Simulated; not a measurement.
# La started on a Hf site and an O vacancy in orthorhombic Pca2_1 HfO2, 95 atoms, charge 0, part 2 of 2

unnamed code, PAW.

## (3) HSE06 on the final geometry

Input file in.yaml:

```yaml
crystal:
  lattice:
    - [10.456577, 0.000000, 0.000000]
    - [0.000000, 10.034553, 0.000000]
    - [0.000000, 0.000000, 10.083143]
  atoms:
    - { symbol: Hf, position: [0.015746, 0.132878, 0.123832] }
    - { symbol: Hf, position: [0.013154, 0.130925, 0.623071] }
    - { symbol: Hf, position: [0.017223, 0.634696, 0.122570] }
    - { symbol: Hf, position: [0.016768, 0.633880, 0.623590] }
    - { symbol: Hf, position: [0.517430, 0.131135, 0.122086] }
    - { symbol: Hf, position: [0.516311, 0.135328, 0.624506] }
    - { symbol: Hf, position: [0.516748, 0.633476, 0.123464] }
    - { symbol: Hf, position: [0.484549, 0.358742, 0.363830], spin: 0.1 }
    - { symbol: Hf, position: [0.483591, 0.362118, 0.877793] }
    - { symbol: Hf, position: [0.483756, 0.866204, 0.373845] }
    - { symbol: Hf, position: [0.484759, 0.866712, 0.872986] }
    - { symbol: Hf, position: [0.983293, 0.366103, 0.372827] }
    - { symbol: Hf, position: [0.983122, 0.366704, 0.874240] }
    - { symbol: Hf, position: [0.982442, 0.864978, 0.373406] }
    - { symbol: Hf, position: [0.982245, 0.866295, 0.872520] }
    - { symbol: Hf, position: [0.264754, 0.366222, 0.124688] }
    - { symbol: Hf, position: [0.257666, 0.359261, 0.624925], spin: 0.1 }
    - { symbol: Hf, position: [0.267461, 0.865723, 0.122833] }
    - { symbol: Hf, position: [0.263661, 0.870012, 0.624098] }
    - { symbol: Hf, position: [0.768633, 0.366612, 0.124437] }
    - { symbol: Hf, position: [0.769985, 0.364824, 0.623934] }
    - { symbol: Hf, position: [0.766035, 0.865072, 0.123570] }
    - { symbol: Hf, position: [0.762879, 0.862645, 0.622457] }
    - { symbol: Hf, position: [0.232767, 0.132682, 0.372482] }
    - { symbol: Hf, position: [0.232394, 0.132815, 0.875153] }
    - { symbol: Hf, position: [0.233086, 0.634898, 0.370186] }
    - { symbol: Hf, position: [0.234086, 0.636625, 0.871629] }
    - { symbol: Hf, position: [0.733045, 0.132198, 0.374655] }
    - { symbol: Hf, position: [0.734412, 0.133436, 0.873166] }
    - { symbol: Hf, position: [0.733273, 0.634343, 0.372652] }
    - { symbol: Hf, position: [0.734233, 0.634508, 0.876367] }
    - { symbol: La, position: [0.500721, 0.613342, 0.622173], spin: 0.1 }
    - { symbol: O, position: [0.183299, 0.035432, 0.054873] }
    - { symbol: O, position: [0.182950, 0.038551, 0.553957] }
    - { symbol: O, position: [0.185515, 0.535708, 0.053034] }
    - { symbol: O, position: [0.197329, 0.537116, 0.554601] }
    - { symbol: O, position: [0.684540, 0.035132, 0.054386] }
    - { symbol: O, position: [0.684681, 0.038663, 0.557574] }
    - { symbol: O, position: [0.688380, 0.539528, 0.066530] }
    - { symbol: O, position: [0.694376, 0.528546, 0.548222], spin: 0.1 }
    - { symbol: O, position: [0.316310, 0.462147, 0.307400] }
    - { symbol: O, position: [0.327773, 0.473720, 0.788994] }
    - { symbol: O, position: [0.315819, 0.965530, 0.301365] }
    - { symbol: O, position: [0.317372, 0.970268, 0.804031] }
    - { symbol: O, position: [0.817415, 0.463145, 0.304955] }
    - { symbol: O, position: [0.819301, 0.465145, 0.804247] }
    - { symbol: O, position: [0.814701, 0.963397, 0.305156] }
    - { symbol: O, position: [0.816068, 0.964160, 0.805122] }
    - { symbol: O, position: [0.434346, 0.460213, 0.060081] }
    - { symbol: O, position: [0.433975, 0.963774, 0.053525] }
    - { symbol: O, position: [0.432479, 0.969548, 0.553030] }
    - { symbol: O, position: [0.935441, 0.464509, 0.054041] }
    - { symbol: O, position: [0.942299, 0.460693, 0.556524] }
    - { symbol: O, position: [0.933991, 0.963826, 0.054850] }
    - { symbol: O, position: [0.932533, 0.962695, 0.554003] }
    - { symbol: O, position: [0.065229, 0.035605, 0.305428] }
    - { symbol: O, position: [0.065829, 0.035115, 0.803534] }
    - { symbol: O, position: [0.066422, 0.535454, 0.303358] }
    - { symbol: O, position: [0.071395, 0.533241, 0.802708] }
    - { symbol: O, position: [0.565449, 0.037177, 0.304271] }
    - { symbol: O, position: [0.565521, 0.038672, 0.805621] }
    - { symbol: O, position: [0.561061, 0.537818, 0.314285] }
    - { symbol: O, position: [0.572125, 0.530994, 0.830102], spin: 0.1 }
    - { symbol: O, position: [0.381088, 0.225709, 0.246134] }
    - { symbol: O, position: [0.380129, 0.231231, 0.748019] }
    - { symbol: O, position: [0.382566, 0.729050, 0.247909] }
    - { symbol: O, position: [0.372795, 0.741638, 0.754954], spin: 0.1 }
    - { symbol: O, position: [0.882497, 0.228524, 0.249574] }
    - { symbol: O, position: [0.883783, 0.228558, 0.750351] }
    - { symbol: O, position: [0.882906, 0.729534, 0.248613] }
    - { symbol: O, position: [0.883189, 0.728577, 0.748240] }
    - { symbol: O, position: [0.132433, 0.269711, 0.250494] }
    - { symbol: O, position: [0.131428, 0.269404, 0.751148] }
    - { symbol: O, position: [0.132062, 0.771220, 0.247613] }
    - { symbol: O, position: [0.129687, 0.771393, 0.748190] }
    - { symbol: O, position: [0.633286, 0.269776, 0.248061] }
    - { symbol: O, position: [0.633129, 0.272433, 0.749277] }
    - { symbol: O, position: [0.631232, 0.769565, 0.247188] }
    - { symbol: O, position: [0.634302, 0.771177, 0.753603], spin: 0.1 }
    - { symbol: O, position: [0.114413, 0.268249, 0.499699] }
    - { symbol: O, position: [0.116596, 0.270763, 0.000782] }
    - { symbol: O, position: [0.113746, 0.767940, 0.498619] }
    - { symbol: O, position: [0.118444, 0.770298, 0.997617] }
    - { symbol: O, position: [0.613819, 0.271276, 0.498584] }
    - { symbol: O, position: [0.618560, 0.269319, 0.000264] }
    - { symbol: O, position: [0.622867, 0.777568, 0.494099], spin: 0.1 }
    - { symbol: O, position: [0.617882, 0.771014, 0.000486] }
    - { symbol: O, position: [0.365872, 0.239597, 0.497081], spin: 0.1 }
    - { symbol: O, position: [0.365989, 0.229855, 0.998891] }
    - { symbol: O, position: [0.356611, 0.743765, 0.491420], spin: 0.1 }
    - { symbol: O, position: [0.369358, 0.727897, 0.000137] }
    - { symbol: O, position: [0.866402, 0.229195, 0.498965] }
    - { symbol: O, position: [0.867793, 0.229678, 0.999319] }
    - { symbol: O, position: [0.867839, 0.727061, 0.499126] }
    - { symbol: O, position: [0.869021, 0.730030, 0.999659] }
  symmetry: { detect: false }
kpoints:
  mp_grid: { grid: [1, 1, 1], shift: [0.25, 0.25, 0.25] }
hamiltonian:
  xc: hse06
magnetization:
  spin_polarized: true
scf:
  occupations: { method: fermi_dirac, width: 0.01 }
output:
  forces: true
  eigenvalues: true
  populations: true
  eigenstates: { kpoints: [[0.25, 0.25, 0.25]], e_range: [-6.0, 6.0], localisation: true }
```

Run with:

```sh
$ dft run in.yaml --threads 8 --pin off --max-ram 118750MiB --runs-dir r --events-out ev --progress --plain --backend cuda --devices 0, --max-vram 170GiB
```

The program printed:

```text
La: projections on atomic orbitals take those of the free atom [Kr 4d10] 4f0 5s2 5p6 5d1 6s2, of charge +0.00 (hamiltonian.pseudopotentials.projection_atoms); the dataset's partial waves leave at most 1.9e-5 of an orbital's norm unspanned inside its sphere
Pseudopotentials: kind: paw
Functional definition: HSE06
  parameter a = 0.25
  parameter omega = 0.11/bohr
  exchange = pbe_x - a*pbe_x_sr(omega) + a*exact_x_sr(omega)
  correlation = pbe_c
Crystal: 95 atoms, lattice volume = 1057.995 Å³
Basis set: ecut = 420 eV, 20751 PW (Γ), exchange–correlation on 144×144×144 points (8 copies of the dense FFT grid, shifted against one another)
Bands: 718, of which v1, the nominal top of the filled ones, is band 598 counted from 1 (597 counted from 0)
Symmetry: 1 space group operations
k-points: 1
Non-local potential: Hf, projectors of the file, l = 0: 3, l = 1: 2, l = 2: 2, l = 3: 3
Non-local potential: La, projectors of the file, l = 0: 3, l = 1: 2, l = 2: 2, l = 3: 3
Non-local potential: O, projectors of the file, l = 0: 2, l = 1: 2, l = 2: 1
PAW form: soft (Blöchl's): semilocal exchange-correlation on the pseudo side does not see the compensation charge
PAW frozen core: Hf, regenerated for the run's functional, and the local potential with it (the file was generated under x = pbe(κ = 0.804, μ = 0.2195149727645171), c = pbe(β = 0.06672455060314922))
PAW frozen core: La, regenerated for the run's functional, and the local potential with it (the file was generated under x = pbe(κ = 0.804, μ = 0.2195149727645171), c = pbe(β = 0.06672455060314922))
PAW frozen core: O, regenerated for the run's functional, and the local potential with it (the file was generated under x = pbe(κ = 0.804, μ = 0.2195149727645171), c = pbe(β = 0.06672455060314922))
PAW one-centre angular grid: Hf, 590 points (default); XC on 64 Gauss nodes
PAW one-centre angular grid: La, 590 points (default); XC on 64 Gauss nodes
PAW one-centre angular grid: O, 110 points (default); XC on 96 Gauss nodes
Initial density: superposition of atomic densities (chi_scale 0.1, normalization cell, long waves kept (reshape's long-wave potential 0.18 eV rms))
Starting moments: Σ|m| = 1 μB on 10 of 95 sites
Initial wavefunctions: pseudopotential atomic-orbital guess
Functional: x = pbe(κ = 0.804, μ = 0.2195149727645171), c = pbe(β = 0.06672455060314922), warm-up for x = pbe(κ = 0.804, μ = 0.2195149727645171) + 0.25 (exact − pbe) at short range (hse, ω = 0.20786987370883472 Å⁻¹), c = pbe(β = 0.06672455060314922); HSE06 as pw.x's `hse` composes it (authors' and Libxc's form: `xc: wpbeh`)
iter 1 solved again at ethr=5.14e-3 eV; its pass at ethr=1.00e-1 eV (dr2=6.14e1 eV) is discarded
SCF iter   1: F=—  HF=-529545.352457 eV  |F-HF|=—  |Δ(HF+E_count)|=         —  Δρ=4.11e-2 (↑4.09e-2 ↓4.11e-2)  dr2=6.23e1  dr2_m=7.20e-2  M=0.625 μB ∫|m|=0.726 μB  β_m=0.30  ethr=5.14e-3  ⟨swp⟩=3.0  Hψ=6955  notcnv=0
preconditioner: auto → none  [insulator: Δε(μ)=0.029 eV  Ē_g=18.609 eV  σ=0.010 eV  W_gap=0.62  n_scr=396 (ndim 8)  ℏωp=38.4 eV  f_vac=0.000  D(μ)=30.48/eV (n_scr^D=218)]
SCF iter   2: F=—  HF=-529529.522989 eV  |F-HF|=—  |Δ(HF+E_count)|=    1.58e1  Δρ=2.33e-2 (↑2.31e-2 ↓2.33e-2)  dr2=1.60e1  dr2_m=6.54e-2  M=1.000 μB ∫|m|=1.066 μB  β_m=0.30  ethr=5.14e-3  ⟨swp⟩=6.0  Hψ=3366  notcnv=0
[... 7 lines left out ...]
spin-set hold released at iteration 7 (site moments contracting): the magnetisation degrees of freedom join the quasi-Newton model from the next iteration; the mixer history was flushed
[... 4 lines left out ...]
SCF 1 stopped early in 11 iterations: F = -529528.153291 eV  dr2 = 5.05e-6
Initial density: handed on by an earlier stage of this run
Starting moments: Σ|m| = 1 μB on 10 of 95 sites; this step starts from the density that it was given
Initial wavefunctions: those handed on with the density
Functional: x = pbe(κ = 0.804, μ = 0.2195149727645171) + 0.25 (exact − pbe) at short range (hse, ω = 0.20786987370883472 Å⁻¹), c = pbe(β = 0.06672455060314922); HSE06 as pw.x's `hse` composes it (authors' and Libxc's form: `xc: wpbeh`)
[... 16 lines left out ...]
[... 7 lines left out ...]
SCF 4 converged in 6 iterations: F = -529538.954361 eV  dr2 = 1.67e-10
  Residual-converged pass: ⟨swp⟩=3.0  Hψ=2709  notcnv=0  max |occ|·‖R‖ = 2.6e-7 eV (tolerance 2.7e-7 eV)  dr2=1.96e-10  dr2_m=3.17e-13  dr2_onsite=3.29e-11  max |Δocc| = 0.0e0
hybrid outer 3: dexx = +5.591e-8 eV, tail = 5.13e-9 eV, Δε = 1.22e-4 eV (about 8.32e-6 eV left of the loop's levels), ΔF = 1.99e-4 eV/Å (tail 6.88e-5)
NSCF: frozen V_eff on 1 k-points
this state was not tested for a lower state beside it, because the functional holds exact exchange (a hybrid, or Hartree-Fock), whose exchange loop this test does not read (fock_operator); the stability check (scf.self_checks: high) cannot read this state: a pseudopotential is PAW: the check reads norm-conserving sets alone
hybrid SCF converged: 3 outer / 21 inner (+11 warm-up), last move |dexx| = 5.59e-8 eV, tail = 5.13e-9 eV
Magnetization: 1.0000 μB (598.0000 up, 597.0000 down)
Absolute magnetization: 1.0501 μB (∫|ρ↑−ρ↓|, with the PAW one-centre terms)
Spin contamination: 0.0016 ħ² per cell (⟨S²⟩ above its minimum at these occupations)
Per-site moments (μB) at R_I (Å): [(1.00596150092052e-5, 0.8344594865994189), (0.0002873547353622629, 0.829669847454939), (4.0136799942243315e-5, 0.8378091232753442), (0.0007689614959434501, 0.8335962250501604), (0.00037421278580087713, 0.8311434490918899), (-0.0003989568449643173, 0.830668756588992), (0.00025466145455025133, 0.8427189506463764), (0.056898925498417394, 0.8371490112856738), (0.0009 [...]
Free energy (F): -529538.954361 eV
Harris-Foulkes:  -529538.954361 eV  (|F-HF|=2.33e-10)
Internal energy: -529538.954361 eV  (E = F + TS)
E sigma→0 (E₀):  -529538.954361 eV
Fermi energy:    18.207788 eV
--- Per-component energies (eV) ---
  E_band       = -1899.479492
  E_kinetic    = 24309.185262
  E_local      = -186084.280708  (includes V_loc(G=0)·N_el)
  E_nonlocal   = -35945.137340
  E_hartree    = 85390.934236
  E_xc         = -11181.260216
  E_vxc        = -11351.714964  (∫ρ·V_xc dr)
  E_exx        = -4837.842629  (= α·E_x^exact, valence–valence)
  E_paw        = -227802.192681  (= ΣΔE_a)
  E_vpaw       = 46066.128940  (= ΣTr[D̂ρ^β])
  E_aug_tail   = 0.154820  (compensation charges beyond the density's cutoff)
  E_ewald      = -173422.378159
  E_core_change = 33.863044  (= ΣΔE_core)
  E_smearing   = -0.000000  (= −TS)
  E_closure    = 0.000010  (closes the sum)
  Σ components = -529538.954361   (vs F -529538.954361, Δ=1.16e-10)
--- Forces (eV/Å), atoms counted from 1 ---
  atom   1  Hf    -0.02006694    -0.06755822     0.08682885
  atom   2  Hf    -0.01391229    -0.06009739     0.07545071
[... 3 atoms left out ...]
  atom   6  Hf    -0.00269002    -0.09663343     0.06287958
[... 1 atom left out ...]
  atom   8  Hf    -0.01075619     0.11057427     0.14588053
  atom   9  Hf     0.06524764     0.12097729     0.11775942
  atom  10  Hf     0.01245106     0.05919246     0.09987212
[... 6 atoms left out ...]
  atom  17  Hf     0.01289231     0.06259718     0.00524804
[... 3 atoms left out ...]
  atom  21  Hf    -0.01683753     0.10443238     0.04229897
[... 3 atoms left out ...]
  atom  25  Hf     0.01931478    -0.08435574     0.08501406
[... 3 atoms left out ...]
  atom  29  Hf     0.01085032    -0.07633314     0.08482145
  atom  30  Hf    -0.00240361    -0.06983123     0.13344878
[... 1 atom left out ...]
  atom  32  La    -0.01775056    -0.05459080    -0.02826275
[... 7 atoms left out ...]
  atom  40  O      0.04082980    -0.06367798     0.01608271
[... 1 atom left out ...]
  atom  42  O      0.04034894    -0.05076523    -0.01650316
[... 20 atoms left out ...]
  atom  63  O     -0.00982284    -0.03388281     0.00298596
[... 3 atoms left out ...]
  atom  67  O     -0.05970092     0.03172907    -0.03039766
[... 18 atoms left out ...]
  atom  86  O      0.03209653    -0.02745218    -0.08490511
[... 3 atoms left out ...]
  atom  90  O     -0.01608080    -0.00604466    -0.08039575
[... 5 atoms left out ...]
  max |Σ_I F_I| component: 1.89e-4 eV/Å
--- Band table (eV) ---
[... 2 lines left out ...]
--- Löwdin populations: 95 sites ---
  site symbol       q [e]    m [muB]
     0     Hf     24.4415     0.0001
     1     Hf     24.4431     0.0035
[... 5 atoms left out ...]
     7     Hf     24.5836     0.2837
[... 8 atoms left out ...]
    16     Hf     24.5408     0.2025
[... 14 atoms left out ...]
    31     La     10.1913     0.2639
[... 7 atoms left out ...]
    39      O      6.6698     0.0007
[... 1 atom left out ...]
    41      O      6.7326     0.0051
[... 20 atoms left out ...]
    62      O      6.6721    -0.0004
[... 3 atoms left out ...]
    66      O      6.6513     0.0016
[... 18 atoms left out ...]
    85      O      6.6970     0.0005
[... 3 atoms left out ...]
    89      O      6.6682    -0.0007
[... 5 atoms left out ...]
  spilling = 0.002803 (of n_electrons = 1195.000000)
```

Run time: 1.7 min. Hardware: 1 × NVIDIA GB200 with 8 threads of Arm Neoverse-V2, shared host; peak host memory 5.6 GiB.

Top filled level 17.163 eV, lowest empty level 19.253 eV: 2.09 eV apart at the single k point (¼, ¼, ¼). This point lies off Γ, so the spacing can exceed the gap by much.

The states next to the gap (eigenstates.tsv), from the top filled level:

```csv
level (eV),spin,filling,atoms sharing it,main element,its share,largest atom
0.00,up,1.00,8.0,Hf,0.42,Hf8 (0.22)
2.09,down,0.00,10.4,Hf,0.46,Hf8 (0.18)
2.60,up,0.00,19.4,Hf,0.47,La32 (0.12)
```

The largest force by HSE06 is 0.18 eV/Å, on Hf8: the geometry is not this level's minimum.

Where the spin sits (Löwdin, μB): Hf8 +0.28, La32 +0.26, Hf17 +0.20.

## (4) r²SCAN on the same atoms

Edit in.yaml of step 3 so:

```diff
@@ -105,3 +105,3 @@
 hamiltonian:
-  xc: hse06
+  xc: r2scan
 magnetization:
```

Run with:

```sh
$ dft run in.yaml --threads 8 --pin off --max-ram 118750MiB --runs-dir r --events-out ev --progress --plain --backend cuda --devices 0, --max-vram 170GiB
```

From the report of the run (the log itself wasn't saved):

| item | value |
| --- | --- |
| plane waves | 26847 |
| k points | 1 |
| bands | 718 |
| electrons | 1195 |
| SCF iterations | 16 |
| free energy (eV) | -530002.9492 |
| E at zero smearing (eV) | -530002.9492 |
| Fermi energy (eV) | 18.169 |
| magnetisation (μB) | 1.000 |
| largest force (eV/Å) | 0.312 on atom 32 |

Run time: 9.8 s. Hardware: 1 × NVIDIA GB200 with 8 threads of Arm Neoverse-V2, shared host; peak host memory 3.6 GiB.

At the single k point (¼, ¼, ¼) the filled levels end at 17.416 eV and the empty ones begin at 18.923 eV, a spacing of 1.51 eV. This point lies off Γ, so the spacing can exceed the gap by much.

The states next to the gap (eigenstates.tsv), from the top filled level:

| level (eV) | spin | filling | atoms sharing it | main element | its share | largest atom |
| --- | --- | --- | --- | --- | --- | --- |
| 0.00 | up | 1.00 | 8.0 | Hf | 0.43 | Hf8 (0.22) |
| 1.51 | down | 0.00 | 10.8 | Hf | 0.47 | Hf8 (0.17) |
| 1.99 | up | 0.00 | 19.0 | Hf | 0.49 | La32 (0.12) |

The largest force by r²SCAN is 0.31 eV/Å, on La32: the geometry is not this level's minimum.

Where the spin sits (Löwdin, μB): Hf8 +0.28, La32 +0.26, Hf17 +0.20, O88 +0.02.

## (5) Outcome

This closing draws on all 2 parts.

| level | time | top filled to lowest empty (eV) | moment (μB) |
| --- | --- | --- | --- |
| PBEsol, relaxation | 13 s (GPU) | 1.04 | 1.00 |
| HSE06 | 1.7 min (GPU) | 2.09 | 1.00 |
| r²SCAN | 9.8 s (GPU) | 1.51 | 1.00 |

| quantity | value |
| --- | --- |
| relaxation | 6 recorded steps, 3.35 eV gained |
| largest shift | 0.27 Å (O63) |
| largest local moment | +0.28 μB on Hf |

**In words.** Relaxation gains 3.35 eV, with shifts up to 0.27 Å (O63). Part of this undoes the random shake of the start. At the same k points, PBEsol gives a spacing 1.05 eV smaller and r²SCAN gives a spacing 0.58 eV smaller than the 2.09 eV of HSE06. In a defect cell this spacing can involve defect levels, so it need not be the gap. The price of HSE06 is about 10 times the time of r²SCAN here.
